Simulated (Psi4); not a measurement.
**InH3Cl− ([InClH3]-) at HF/def2-SVP (core potential, ints tolerance 1e-06, sweep point 3)**

Aim: the vertical electron affinity of InH3Cl− ([InClH3]-) at HF/def2-SVP (core potential, ints tolerance 1e-06, sweep point 3), from 2 runs. 

The calculation is run with Psi4 1.11.

4 further runs of the same task are left out: 4 set aside as unsound or not needed.

## Step 1: The molecule

InH3Cl− has 5 atoms, charge -1, and is taken as a singlet. As SMILES, `[H][In-]([H])([H])[Cl]`. The shape comes from GFN2-xTB, which is rough for such elements, and wasn't checked as a minimum.

Bond lengths: In1–Cl2 2.339 Å, In1–H3 1.697 Å, In1–H4 1.696 Å, In1–H5 1.697 Å. Angles: Cl2–In1–H3 106.6°, Cl2–In1–H4 106.7°, Cl2–In1–H5 106.7°, H3–In1–H4 111.9°, H3–In1–H5 112.2°, H4–In1–H5 112.2°.

## Step 2: A single-point energy at HF/def2-SVP (core potential, ints tolerance 1e-06, sweep point 3)

The input, job.dat:

```
memory 1600 MB

molecule {
  -1 1
  In    -0.002150     0.000620    -0.175700
  Cl     0.012800    -0.020350     2.163640
  H      1.620790     0.013380    -0.670930
  H     -0.818090     1.410990    -0.645940
  H     -0.813350    -1.404640    -0.671060
  symmetry c1
}

set basis def2-SVP
set reference rhf
set puream true
set scf_type direct
set ints_tolerance 1e-06
set maxiter 60

energy('scf')
print_variables()
```

On the command line:

```bash
psi4 -n 1 job.dat job.out
```

job.out:

```text
[...]
    !!!  WARNING: ECP capability is in beta. Please check occupations closely.  !!!
[...]
  Running in c1 symmetry.
[...]
  Nuclear repulsion =  109.245162222774425
[...]
  Multiplicity = 1
[...]
  Nalpha       = 21
  Nbeta        = 21
[...]
    Number of basis functions: 59
[...]
   @DF-RHF iter   1:  -650.32043341403801   -1.44863e+00   4.16918e-03 DIIS/ADIIS
[...]
   @RHF iter   9:  -650.35424002744185   -1.71609e-08   4.43836e-07 DIIS
[...]
    Orbital Energies [Eh]
    ---------------------
    Doubly Occupied:
       1A   -104.542948     2A    -10.306206     3A     -7.780747
       4A     -7.778956     5A     -7.778956     6A     -5.164785
       7A     -3.423124     8A     -3.419513     9A     -3.419501
      10A     -0.862624    11A     -0.813079    12A     -0.813031
      13A     -0.803356    14A     -0.803321    15A     -0.788495
      16A     -0.385049    17A     -0.252373    18A     -0.252274
      19A     -0.245247    20A     -0.191046    21A     -0.190666
[...]
  @RHF Final Energy:  -650.35424002744185
   => Energetics <=
    Nuclear Repulsion Energy =            109.2451622227744252
    One-Electron Energy =               -1199.1682136042759339
    Two-Electron Energy =                 439.5688113540596191
    Total Energy =                       -650.3542400274418469
[...]
 Multipole Moments:
 ------------------------------------------------------------------------------------
     Multipole            Electronic (a.u.)      Nuclear  (a.u.)        Total (a.u.)
 ------------------------------------------------------------------------------------
 L = 1.  Multiply by 2.5417464519 to convert [e a0] to [Debye]
 Dipole X            :         -0.2162864            0.2095658           -0.0067206
 Dipole Y            :          0.2771865           -0.2774338           -0.0002473
 Dipole Z            :        -32.0466832           31.6841329           -0.3625503
 Magnitude           :                                                    0.3626127
[...]
```

Wall time 3.6 s (1 thread of Intel Xeon Platinum 8259CL at 2.50GHz (Skylake/Cascade Lake), shared host); peak memory 0.2 GiB.

## Step 3: Doublet [InH3Cl]2−

The input, input.inp:

```
memory 1600 mb

molecule {
  -2 2
  In    -0.002150     0.000620    -0.175700
  Cl     0.012800    -0.020350     2.163640
  H      1.620790     0.013380    -0.670930
  H     -0.818090     1.410990    -0.645940
  H     -0.813350    -1.404640    -0.671060
  symmetry c1
}

set {
  reference uhf
  puream true
  scf_type direct
  ints_tolerance 1e-06
  maxiter 150
}

E, wfn = energy("scf/def2-SVP", return_wfn=True)
print_variables()
```

On the command line:

```bash
psi4 -i input.inp -o input.out -n 1
```

input.out:

```text
[...]
    !!!  WARNING: ECP capability is in beta. Please check occupations closely.  !!!
[...]
  Running in c1 symmetry.
[...]
  Nuclear repulsion =  109.245162222774425
[...]
  Multiplicity = 2
[...]
  Nalpha       = 22
  Nbeta        = 21
[...]
    Number of basis functions: 59
[...]
   @DF-UHF iter   1:  -649.97731706403886   -1.10552e+00   5.98047e-03 DIIS/ADIIS
[...]
   @UHF iter  12:  -650.08713954018936   -4.35364e-08   7.75596e-07 DIIS
[...]
   @S^2 Observed:                7.554726080E-01
[...]
    Orbital Energies [Eh]
    ---------------------
    Alpha Occupied:
       1A   -104.366529     2A    -10.131146     3A     -7.605503
       4A     -7.603134     5A     -7.603134     6A     -4.976423
       7A     -3.234147     8A     -3.231523     9A     -3.231511
      10A     -0.690298    11A     -0.624126    12A     -0.624069
      13A     -0.615154    14A     -0.615126    15A     -0.608587
      16A     -0.206863    17A     -0.083101    18A     -0.083033
      19A     -0.078358    20A     -0.010429    21A     -0.010054
      22A      0.260596
    Alpha Virtual:
      23A      0.461665    24A      0.461920    25A      0.554502
[...]
  @UHF Final Energy:  -650.08713954018936
   => Energetics <=
    Nuclear Repulsion Energy =            109.2451622227744252
    One-Electron Energy =               -1206.5015370619034911
    Two-Electron Energy =                 447.1692352989396682
    Total Energy =                       -650.0871395401893551
  UHF NO Occupations:
  HONO-2 :   20  A 1.9994901
  HONO-1 :   21  A 1.9983637
[...]
 Multipole Moments:
 ------------------------------------------------------------------------------------
     Multipole            Electronic (a.u.)      Nuclear  (a.u.)        Total (a.u.)
 ------------------------------------------------------------------------------------
 L = 1.  Multiply by 2.5417464519 to convert [e a0] to [Debye]
 Dipole X            :         -0.2039022            0.2095658            0.0056636
 Dipole Y            :          0.2601461           -0.2774338           -0.0172878
 Dipole Z            :        -30.0769978           31.6841329            1.6071351
 Magnitude           :                                                    1.6072381
[...]
```

Run time: 3.6 s. Hardware: 1 thread of Intel Xeon Platinum 8259CL at 2.50GHz (Skylake/Cascade Lake), shared host; peak memory 0.2 GiB.

## Step 4: Outcome

Level: HF/def2-SVP (core potential, ints tolerance 1e-06, sweep point 3).

```
                                                              quantity          value
                                         singlet InH3Cl−: total energy  -650.35424 Eh
                                          singlet InH3Cl−: HOMO energy       -5.19 eV
                                          singlet InH3Cl−: LUMO energy        7.43 eV
singlet InH3Cl−: HOMO–LUMO gap (to an unbound level, set by the basis)       12.62 eV
                                      doublet [InH3Cl]2−: total energy  -650.08714 Eh
                doublet [InH3Cl]2−: HOMO energy (highest over α and β)        7.09 eV
                 doublet [InH3Cl]2−: LUMO energy (lowest over α and β)       12.55 eV
                                              doublet [InH3Cl]2−: ⟨S²⟩          0.755
                   vertical electron affinity (to the doublet dianion)      -7.268 eV
```

In words: The dianion lies 7.27 eV (701 kJ/mol) above the anion: the electron isn't bound at this level, and such a value depends on the basis. Without diffuse functions anions come out too high. Hartree–Fock misses the correlation that binds many anions. The HOMO (doublet [InH3Cl]2−) lies at positive energy, 7.09 eV: the electron is unbound at this level or held by a compact basis; values depend on the basis.
